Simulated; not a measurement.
**Cl2HOSi: atomisation energy, by script**

How much energy holds Cl2HOSi together? Wanted for Cl2HOSi: an atomisation energy. SMILES: O[Si](Cl)Cl.

Program: the Python package of the program. Level of theory: r2SCAN+D3(BJ)/def2-SVP. These are calculated values, not measurements.

### 1 The structure

Bond lengths: O1–Si2 1.625 Å, Si2–Cl3 2.040 Å, Si2–Cl4 2.014 Å, O1–H5 0.955 Å. Angles: O1–Si2–Cl3 108.8°, O1–Si2–Cl4 104.5°, Cl3–Si2–Cl4 112.5°, Si2–O1–H5 124.3°.

Input file cl2hosi.xyz:

```xyz
5

O    -0.10005    1.16192   -0.11078
Si   -0.41479   -0.35771    0.37193
Cl    1.35273   -1.32860    0.68195
Cl   -1.47754   -1.15816   -1.13990
H     0.63964    1.68255    0.19679
```

### 2 Script

cl2hosi_tae.py

```python
# -*- coding: utf-8 -*-
"""Atomisation energy of Cl2HOSi at the given geometry."""

from collections import Counter

import dft as az


def total_energy(molecule, charge=0, unpaired=0):
    calc = molecule.calculation().basis(gaussian="def2-SVP").functional("r2SCAN", dispersion="d3bj")
    if charge:
        calc = calc.charge(charge)
    if unpaired:
        calc = calc.spin("collinear", total=unpaired)
    report = calc.run(threads=1, pin="off").report
    if report["published_state_doubts"]:
        print("  doubts:", report["published_state_doubts"])
    return report["free_energy_ev"]


def main():
    mol = az.Crystal.molecule_from_extxyz("cl2hosi.xyz")

    # unpaired electrons of the ground-state atoms
    unpaired = {"O": 2, "Si": 2, "Cl": 1, "H": 1}
    counts = Counter(site.symbol for site in mol.cartesian_sites)
    atom_energy = {s: total_energy(az.Crystal.molecule().atom(s, (0, 0, 0)), 0, unpaired[s]) for s in counts}
    whole = total_energy(mol, 0, 1)
    for s, e in atom_energy.items():
        print(f"{s:2s} x{counts[s]}  {e:14.5f} eV")
    print(f"Cl2HOSi: {whole:.5f} eV")
    split = sum(counts[s] * e for s, e in atom_energy.items()) - whole
    print(f"atomisation energy (no zero-point term): {96.485332 * split:.1f} kJ/mol, {split / sum(counts.values()):.3f} eV an atom")


if __name__ == "__main__":
    main()
```

### 3 The input behind the calls

The engine receives this input (first run):

```yaml
crystal:
  periodic: [false, false, false]
  atoms:
    - { symbol: O, position_ang: [0.0, 0.0, 0.0] }
basis:
  gaussian:
    orbitals: def2-SVP
hamiltonian:
  xc: r2scan
  dispersion: d3bj
magnetization:
  spin_polarized: true
  initial_magnetization: 2.0
```

### 4 The run

Started as:

```bash
$ python cl2hosi_tae.py
```

What it wrote:

```text
DeckWarning: the engine holds no damping parameters fitted to this dispersion correction and functional, so the run takes those fitted to r2scan beside the three-body term, which d3bj leaves out (hamiltonian.dispersion, under Limitations)
O  x1     -2039.86316 eV
Si x1     -7870.75192 eV
Cl x2    -12516.14886 eV
H  x1       -13.58417 eV
Cl2HOSi: -34973.67075 eV
atomisation energy (no zero-point term): 1657.0 kJ/mol, 3.435 eV an atom
```

(Warnings from the package without file and line.)

Run time: 11 s. Hardware: 1 thread of Arm Neoverse V1, shared host; peak memory 0.23 GiB.

### 5 Inputs of later runs

The engine's inputs for some of the other runs:

Run 2, against run 1:

```diff
@@ -4 +4 @@
-    - { symbol: O, position_ang: [0.0, 0.0, 0.0] }
+    - { symbol: Si, position_ang: [0.0, 0.0, 0.0] }
```

Run 3, against run 1:

```diff
@@ -4 +4 @@
-    - { symbol: O, position_ang: [0.0, 0.0, 0.0] }
+    - { symbol: Cl, position_ang: [0.0, 0.0, 0.0] }
@@ -13 +13 @@
-  initial_magnetization: 2.0
+  initial_magnetization: 1.0
```

Run 4, against run 1:

```diff
@@ -4 +4 @@
-    - { symbol: O, position_ang: [0.0, 0.0, 0.0] }
+    - { symbol: H, position_ang: [0.0, 0.0, 0.0] }
@@ -13 +13 @@
-  initial_magnetization: 2.0
+  initial_magnetization: 1.0
```

### 6 What each run gave

One row for each of the 5 runs:

```csv
run,system,unpaired or total moment,energy (eV),<S²>,SCF cycles,CPU time (s)
1,O,2,-2039.8632,2.00,11,0.45
2,Si,2,-7870.7519,2.01,65,2.2
3,Cl,1,-12516.1489,0.75,23,0.84
4,H,1,-13.5842,0.75,5,0.29
5,Cl2HOSi,1,-34973.6707,0.75,16,6.8
```

Totals carry meaning only in balanced differences at one level of theory.

### 7 What came out

| quantity | value |
| --- | --- |
| atomisation energy, no zero point | 1657.0 kJ/mol |
| runs compared | 5 |

**Reading.** Zero-point motion and spin-orbit terms of the atoms are left out, and both would lower it. 1657.0 kJ/mol from the electronic energies, without the zero-point term. The geometry is a force-field or estimated start, not a minimum of this method, and the basis set is short of its limit. All parts are taken at fixed geometry, without zero-point energy. The species is open-shell (spin multiplicity 2). A dispersion term here runs with damping parameters fitted for another variant or functional.
